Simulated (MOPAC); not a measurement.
# PM3 run of C3H9BO (SMILES CBOCC), part 2 of 2

MOPAC 23.2.5. The steps go on from the part before.

## Step 3: The doublet cation: a structure relaxation at PM3

Contents of mol.mop:

```
PM3 GNORM=0.05 CYCLES=300 UHF DOUBLET CHARGE=1 DISP THREADS=1 AUX(PRECISION=6)
C3H9BO

C     -1.710623 +1    -1.115041 +1     1.427205 +1
B     -0.317804 +1    -0.840734 +1     0.829324 +1
O     -0.342303 +1    -0.220415 +1    -0.386892 +1
C      0.855355 +1     0.096885 +1    -1.079263 +1
C      1.085734 +1     1.596997 +1    -1.068546 +1
H     -1.788046 +1    -0.614838 +1     2.403284 +1
H     -1.823451 +1    -2.193920 +1     1.605621 +1
H     -2.561262 +1    -0.788224 +1     0.818183 +1
H      0.642413 +1    -1.149366 +1     1.376801 +1
H      1.726082 +1    -0.443540 +1    -0.657217 +1
H      0.685013 +1    -0.280493 +1    -2.103712 +1
H      1.962800 +1     1.851245 +1    -1.676783 +1
H      0.228550 +1     2.148642 +1    -1.476543 +1
H      1.264425 +1     1.975407 +1    -0.053222 +1
```

Started as:

```bash
$ mopac mol.mop
```

mol.out, shortened:

```text
MOPAC v23.2.5
PM3 CALCULATION RESULTS
[...]
 *  GNORM      - EXIT WHEN GRADIENT NORM DROPS BELOW 0.050
[...]
           Empirical Formula: C3 H9 O B  =    14 atoms
      MOLECULAR POINT GROUP   :   C1
[...]
 CYCLE:     1 TIME:   0.008 TIME LEFT:  2.00D  GRAD.:   132.242 HEAT:  170.9478
[...]
 CYCLE:   110 TIME:   0.000 TIME LEFT:  2.00D  GRAD.:     0.031 HEAT:  149.4500
[...]
     SCF FIELD WAS ACHIEVED
[...]
                              SUM =        149.44998 KCAL/MOL = FINAL HEAT OF FORMATION
          TOTAL ENERGY            =       -875.26672 EV
          ELECTRONIC ENERGY       =      -3179.47028 EV
          CORE-CORE REPULSION     =       2304.20356 EV
          COSMO AREA              =        126.90 SQUARE ANGSTROMS
          COSMO VOLUME            =        112.71 CUBIC ANGSTROMS
          GRADIENT NORM           =          0.03068          =       0.00820 PER ATOM
          IONIZATION POTENTIAL    =         17.021604 EV
          ALPHA SOMO LUMO (EV)    =        -17.022 -5.588
          BETA  SOMO LUMO (EV)    =        -17.367 -8.447
          NO. OF ALPHA ELECTRONS  =         15
          NO. OF BETA  ELECTRONS  =         14
          MOLECULAR WEIGHT        =         71.9135         POINT GROUP:  C1
[...]
              NET ATOMIC CHARGES AND DIPOLE CONTRIBUTIONS
  ATOM NO.   TYPE          CHARGE      No. of ELECS.   s-Pop       p-Pop
    1          C          -0.102643        4.1026     1.10496     2.99769
    2          B          -0.056701        3.0567     1.15063     1.90607
    3          O           0.069585        5.9304     1.70774     4.22268
    4          C           0.097446        3.9026     1.17497     2.72758
    5          C          -0.178732        4.1787     1.14725     3.03148
    6          H           0.146303        0.8537     0.85370
    7          H           0.148207        0.8518     0.85179
    8          H           0.104555        0.8954     0.89544
    9          H           0.188916        0.8111     0.81108
   10          H           0.149149        0.8509     0.85085
   11          H           0.152804        0.8472     0.84720
   12          H           0.107650        0.8924     0.89235
[...]
 DIPOLE           X         Y         Z       TOTAL
 POINT-CHG.    -0.069    -0.568     0.129     0.587
 HYBRID         0.252     0.140    -0.524     0.599
 SUM            0.183    -0.428    -0.395     0.611
[...]
 * JOB ENDED NORMALLY *
[...]
```

It took 0.46 s on 1 thread of Arm Neoverse V2, shared host.

The path in brief:

```
step  energy from the first frame kept (eV)  largest force (eV/Å)
   0                                 0.0000                3.8715
   5                                -0.6672                0.8309
  10                                -0.7666                0.3664
  15                                -0.8096                0.1778
  20                                -0.8508                0.1742
  25                                -0.8890                0.1227
  30                                -0.8953                0.0698
  35                                -0.9051                0.0892
  40                                -0.9169                0.0782
  45                                -0.9224                0.0334
  50                                -0.9245                0.0385
  55                                -0.9302                0.0582
  60                                -0.9318                0.0215
  65                                -0.9320                0.0118
  70                                -0.9321                0.0105
  75                                -0.9321                0.0055
  80                                -0.9321                0.0022
  85                                -0.9321                0.0035
  90                                -0.9322                0.0034
  95                                -0.9318                0.0355
 100                                -0.9322                0.0049
 105                                -0.9322                0.0079
 109                                -0.9322                0.0006
```

After the run. Bond lengths: C1–B2 1.503 Å, B2–O3 1.388 Å, O3–C4 1.360 Å, C4–C5 1.507 Å, C1–H6 1.108 Å, C1–H7 1.107 Å, C1–H8 1.096 Å, B2–H9 1.166 Å, C4–H10 1.121 Å, C4–H11 1.125 Å, C5–H12 1.101 Å, C5–H13 1.100 Å, C5–H14 1.101 Å. Some angles: C1–B2–O3 122.0°, B2–O3–C4 142.0°, O3–C4–C5 115.9°, C1–B2–H9 128.1°, O3–B2–H9 109.1°, B2–C1–H6 107.0°, B2–C1–H7 108.7°, B2–C1–H8 116.5°, O3–C4–H10 103.9°, O3–C4–H11 101.2°.

## Step 4: What came out

This closing draws on all 2 parts.

At PM3:

```
                                                               quantity           value
                                    run 1, PM3: total energy at the end    -32.53705 Eh
                                              run 1, PM3: dipole moment          0.97 D
                                                run 1, PM3: HOMO energy       -11.53 eV
                                                run 1, PM3: LUMO energy         1.37 eV
                                              run 1, PM3: HOMO–LUMO gap        12.90 eV
                                          run 1, PM3: heat of formation  -83.7 kcal/mol
                                doublet cation: total energy at the end    -32.16546 Eh
                             doublet cation: HOMO energy (over α and β)       -17.02 eV
                             doublet cation: LUMO energy (over α and β)        -8.45 eV
                                      doublet cation: heat of formation  149.4 kcal/mol
                                                   doublet cation: ⟨S²⟩           0.759
adiabatic ionisation energy (to the doublet cation, no zero-point term)       10.111 eV
```

In words: The adiabatic ionisation energy (to the doublet cation, no zero-point term) is 10.11 eV (976 kJ/mol). The optimisation (run 1, PM3) took 87 steps and changed the energy by -0.183 eV. The optimisation (doublet cation) took 109 steps and changed the energy by -0.932 eV.
